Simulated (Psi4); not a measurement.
# AlNH3OF (SMILES [NH2][Al]([OH])[F]): HF/3-21G

Aim: the vertical ionisation energy of AlNH3OF at HF/3-21G, from 2 runs. 

Program for the calculation: Psi4 1.11.

## (1) Starting point

The species is AlNH3OF (7 atoms), meant as a singlet with charge 0. SMILES: `[NH2][Al]([OH])[F]`. Geometry: relaxed at PBE0-D4/def2-TZVP. This is one conformer, not always the lowest.

Bond lengths: N1–Al2 1.755 Å, Al2–O3 1.685 Å, Al2–F4 1.644 Å, N1–H5 1.006 Å, N1–H6 1.006 Å, O3–H7 0.954 Å. Angles: N1–Al2–O3 124.9°, N1–Al2–F4 118.1°, O3–Al2–F4 117.0°, Al2–N1–H5 123.7°, Al2–N1–H6 125.7°, Al2–O3–H7 124.9°, H5–N1–H6 110.6°.

## (2) Energy and forces at HF/3-21G

calc.in

```
memory 2200 mb

molecule mol {
  N     -0.569800     0.926800    -0.530800
  Al    -0.133300    -0.630000     0.151800
  O      1.368400    -1.004200     0.819000
  F     -1.265600    -1.822100     0.146500
  H     -1.473200     1.130200    -0.925100
  H      0.029600     1.732300    -0.586700
  H      2.105200    -0.401000     0.879500
  symmetry c1
  no_reorient
  no_com
}

set reference rhf
set puream true
set e_convergence 1e-09
set d_convergence 1e-08
set scf_type pk

E = gradient('scf/3-21G')
```

The run is started by

```sh
psi4 -i calc.in -o calc.out -n 1
```

calc.out:

```text
[...]
  Running in c1 symmetry.
[...]
  Nuclear repulsion =  160.681135521526301
[...]
  Multiplicity = 1
[...]
  Nalpha       = 20
  Nbeta        = 20
[...]
    Number of basis functions: 46
[...]
   @RHF iter   1:  -469.84260205433372   -1.29485e+00   1.43848e-02 ADIIS/DIIS
[...]
   @RHF iter  11:  -470.01031386859853   -3.63798e-12   6.37758e-09 DIIS
[...]
    Orbital Energies [Eh]
    ---------------------
    Doubly Occupied:
       1A    -58.080450     2A    -26.078374     3A    -20.416547
       4A    -15.444822     5A     -4.885074     6A     -3.191426
       7A     -3.190792     8A     -3.189281     9A     -1.492748
      10A     -1.292157    11A     -1.105611    12A     -0.674878
      13A     -0.641176    14A     -0.612652    15A     -0.578957
      16A     -0.576006    17A     -0.552625    18A     -0.486742
      19A     -0.482247    20A     -0.401367
[...]
  @RHF Final Energy:  -470.01031386859853
   => Energetics <=
    Nuclear Repulsion Energy =            160.6811355215263006
    One-Electron Energy =                -974.6350309482387502
    Two-Electron Energy =                 343.9435815581139764
    Total Energy =                       -470.0103138685985300
[...]
 Multipole Moments:
 ------------------------------------------------------------------------------------
     Multipole            Electronic (a.u.)      Nuclear  (a.u.)        Total (a.u.)
 ------------------------------------------------------------------------------------
 L = 1.  Multiply by 2.5417464519 to convert [e a0] to [Debye]
 Dipole X            :         10.9218751          -10.3993518            0.5225233
 Dipole Y            :         46.2695427          -44.7362425            1.5333002
 Dipole Z            :        -10.7167615           10.3859348           -0.3308267
 Magnitude           :                                                    1.6533259
[...]
  -Total Gradient:
     Atom            X                  Y                   Z
    ------   -----------------  -----------------  -----------------
       1       -0.000708532921    -0.004649659843     0.001331639744
       2        0.004659115705     0.005021815209    -0.000041427126
       3        0.004638867784    -0.008475428166     0.004547081569
       4        0.001796889070     0.002345161032    -0.000140921855
       5       -0.003424281594     0.000500315837    -0.001407334513
       6        0.002874319846     0.002031569686     0.000344560349
       7       -0.009836377888     0.003226226247    -0.004633598168
[...]
```

Run time: 1.9 s. Hardware: 1 thread of Intel Xeon Platinum 8488C (Sapphire Rapids), shared host; peak memory 0.19 GiB.

## (3) The doublet cation, same level

alfh3no.py

```python
import psi4

psi4.set_memory('2200 MB')
psi4.set_num_threads(1)
psi4.core.set_output_file('alfh3no.out', False)

m = psi4.geometry("""
1 2
N
Al 1 1.755022
O 2 1.685314 1 124.92847
F 2 1.644151 3 116.99674 1 -179.99075
H 1 1.006467 2 123.70293 4 -0.02469
H 1 1.005602 5 110.5708 2 179.98801
H 3 0.954141 2 124.9467 4 179.92136
symmetry c1
""")

psi4.set_options({
    'basis': '3-21G',
    'reference': 'uhf',
    'puream': True,
    'e_convergence': 1e-09,
    'd_convergence': 1e-08,
    'scf_type': 'pk',
    'maxiter': 100,
})

e, wfn = psi4.gradient("scf", molecule=m, return_wfn=True)
psi4.oeprop(wfn, "WIBERG_LOWDIN_INDICES", "MAYER_INDICES", "DIPOLE", title="SCF")
print('gradient / Eh bohr^-1')
print(e.np.round(6))
print(f'energy = {wfn.energy():.10f} Eh')
```

The run is started by

```sh
python alfh3no.py
```

alfh3no.out (excerpt; [...] marks lines left out):

```text
[...]
  Running in c1 symmetry.
[...]
  Nuclear repulsion =  160.681148246364216
[...]
  Multiplicity = 2
[...]
  Nalpha       = 20
  Nbeta        = 19
[...]
    Number of basis functions: 46
[...]
   @UHF iter   1:  -469.54002085967136   -9.92272e-01   1.25202e-02 ADIIS/DIIS
[...]
   @UHF iter  14:  -469.68907058198994   -2.10321e-12   5.40651e-09 DIIS
[...]
   @S^2 Observed:                7.568307587E-01
[...]
  @UHF Final Energy:  -469.68907058198994
   => Energetics <=
    Nuclear Repulsion Energy =            160.6811482463642164
    One-Electron Energy =                -964.0524623967114621
    Two-Electron Energy =                 333.6822435683572508
    Total Energy =                       -469.6890705819899381
  UHF NO Occupations:
  HONO-2 :   18  A 1.9990180
  HONO-1 :   19  A 1.9982397
[...]
  -Total Gradient:
     Atom            X                  Y                   Z
    ------   -----------------  -----------------  -----------------
       1        0.000014593644    -0.000256587180     0.068599030485
       2       -0.000026291005    -0.006350084296    -0.130167827547
       3        0.000020002065    -0.013489993687     0.037255388377
       4        0.000003406906     0.005101478050     0.017408047123
       5       -0.000002805528    -0.013832781869     0.010206946394
       6       -0.000007378724     0.012063348809     0.010921023874
       7       -0.000001527358     0.016764620173    -0.014222608705
[...]
 Multipole Moments:
 ------------------------------------------------------------------------------------
     Multipole            Electronic (a.u.)      Nuclear  (a.u.)        Total (a.u.)
 ------------------------------------------------------------------------------------
 L = 1.  Multiply by 2.5417464519 to convert [e a0] to [Debye]
 Dipole X            :          0.0000234           -0.0015746           -0.0015512
 Dipole Y            :          2.3887188           -3.5287688           -1.1400500
 Dipole Z            :          0.4114008           -4.5059708           -4.0945700
 Magnitude           :                                                    4.2503200
[...]
```

On the terminal:

```text
gradient / Eh bohr^-1
[[ 1.50000e-05 -2.57000e-04  6.85990e-02]
 [-2.60000e-05 -6.35000e-03 -1.30168e-01]
 [ 2.00000e-05 -1.34900e-02  3.72550e-02]
 [ 3.00000e-06  5.10100e-03  1.74080e-02]
 [-3.00000e-06 -1.38330e-02  1.02070e-02]
 [-7.00000e-06  1.20630e-02  1.09210e-02]
 [-2.00000e-06  1.67650e-02 -1.42230e-02]]
energy = -469.6890705820 Eh
```

Wall time 1.9 s (1 thread of Intel Xeon Platinum 8488C (Sapphire Rapids), shared host); peak memory 0.18 GiB.

## (4) Results

At HF/3-21G:

```
                                          quantity          value
                     singlet AlNH3OF: total energy  -470.01031 Eh
                    singlet AlNH3OF: dipole moment         4.20 D
                      singlet AlNH3OF: HOMO energy      -10.92 eV
                      singlet AlNH3OF: LUMO energy        3.41 eV
                    singlet AlNH3OF: HOMO–LUMO gap       14.33 eV
         singlet AlNH3OF: largest force on an atom     0.583 eV/Å
                      doublet cation: total energy  -469.68907 Eh
doublet cation: HOMO energy (highest over α and β)      -18.20 eV
 doublet cation: LUMO energy (lowest over α and β)       -7.09 eV
                              doublet cation: ⟨S²⟩          0.757
          doublet cation: largest force on an atom     6.701 eV/Å
vertical ionisation energy (to the doublet cation)       8.741 eV
```

The vertical ionisation energy comes to 8.74 eV (202 kcal/mol). The largest force (singlet AlNH3OF) is 0.58 eV/Å: the shape isn't a stationary point for this species at this level. The negative HOMO energy of the first species, 10.92 eV, lies 2.18 eV above that difference.
